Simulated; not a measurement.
# MnSnF6: two electronic states of one cell

An SCF can end in more than one state. Here MnSnF6, derived from a known structure by exchanging atoms, is run from each state found earlier: which lies lowest, and what else changes?

Method: DFT, r2SCAN, with U_eff = 6.3 eV on Mn d, plane waves, PAW.

### Step 1. The structure

Cell: a = 5.081 Å, b = 5.122 Å, c = 5.467 Å, α = 117.67°, β = 91.21°, γ = 120.40°. Nearest neighbours (Å): F1: 1 Sn at 1.98, 1 Mn at 2.22; F2: 1 Sn at 1.81; F3: 1 Sn at 2.11; F4: 1 Sn at 1.59; F5: 1 Mn at 2.05, 1 Sn at 2.08; F6: 1 Mn at 2.05, 1 Sn at 2.08; Mn7: 3 F at 2.05 to 2.22; Sn8: 6 F at 1.59 to 2.11.

Coordinates:

```
F Mn Sn
1.0
     5.08068   -0.03000   -0.08349
    -2.56632    4.43281    0.01051
    -0.05767   -2.97759    4.58504
F Mn Sn
6 1 1
Direct
  0.34640 0.16550 0.23574
  0.97999 0.38280 0.25876
  0.82452 0.81693 0.26151
  0.59783 0.77931 0.74274
  0.96698 0.54446 0.77764
  0.17711 0.14298 0.70642
  0.51086 0.06877 0.54360
  0.94136 0.98496 0.96934
```

The states: A, Mn7 up (collinear spin); B, no atom with a moment over 0.3 μB (no spin polarisation). Each run reads its own saved solution as saved_state.

### Step 2. Run from state A

input.yaml

```yaml
crystal:
  lattice:
    - [5.080678, -0.030001, -0.083487]
    - [-2.56632, 4.432806, 0.010512]
    - [-0.057667, -2.977592, 4.585039]
  atoms:
    - { symbol: F, position: [0.346403, 0.165503, 0.235736] }
    - { symbol: F, position: [0.979987, 0.382796, 0.258764] }
    - { symbol: F, position: [0.824521, 0.816932, 0.261508] }
    - { symbol: F, position: [0.597829, 0.779313, 0.742736] }
    - { symbol: F, position: [0.966975, 0.544458, 0.777641] }
    - { symbol: F, position: [0.177106, 0.142978, 0.706422] }
    - { symbol: Mn, position: [0.510862, 0.068768, 0.543599] }
    - { symbol: Sn, position: [0.94136, 0.984965, 0.969339] }
kpoints:
  mp_grid: { grid: [4, 5, 4], shift: [0.5, 0.5, 0.0] }
magnetization:
  spin_polarized: true
scf:
  occupations: { method: fermi_dirac }
  lower_state_search: "off"
  max_iter: 200
hamiltonian:
  pseudopotentials: { kind: paw }
  xc: r2scan
  hubbard:
    projectors: all-electron-ortho-atomic
    sites: [{ species: Mn, l: d, u_eff: 6.3 }]
basis:
  ecutwfc: 500
  fft_grid_basis: typed
output:
  forces: true
  stress: true
  eigenvalues: true
  populations: true
  elf: true
  write_potential: true
  volumetric_format: npy
  dos:
    e_range: [-12, 8]
    de: 0.05
    projected: { site_lists: { F: [F], Mn: [Mn], Sn: [Sn] } }
checkpoint:
  read: saved_state
```

### Step 4. State B: the run

input.yaml: that of step 2 with these lines changed.

```diff
@@ -17,3 +17,3 @@
 magnetization:
-  spin_polarized: true
+  spin_polarized: false
 scf:
```

(Steps that only read results are left out.)

**Question.** What will these runs give? Wanted: for each run, free energy; largest site moment; size of the net moment; gap; pressure; largest force.

As calculated:

| state | free energy (meV/atom) | largest site moment (μB) | size of the net moment (μB/cell) | gap (eV) | pressure (GPa) | largest force (eV/Å) | SCF cycles |
| --- | --- | --- | --- | --- | --- | --- | --- |
| A | 0.0 | 4.24 | 5.00 | 3.90 | 18.9 | 20.65 | 10 |
| B | 837.6 | – | – | metal | 15.1 | 20.45 | 25 |

State A lies lowest, 837.6 meV per atom under state B. They differ in kind: A is gapped, B is a metal. At the same volume their pressures differ by 3.8 GPa, the state with the larger moments having the higher pressure, so it wants the larger volume, as magnetism tends to expand a lattice. Not all runs allow spin: where it is off, the gap in energy is mostly the cost of forbidding moments, not two ends of one search.

Limits of this run: an odd count of electrons without spin polarisation forces a partly filled band; atoms or cell far from equilibrium; the k mesh is coarse if the cell is a metal.

Of two timed runs behind this (inputs of 8 atoms), the shorter needed 57 s of wall time and the longer 61 s, on one thread (processor not recorded). The program was a development build.
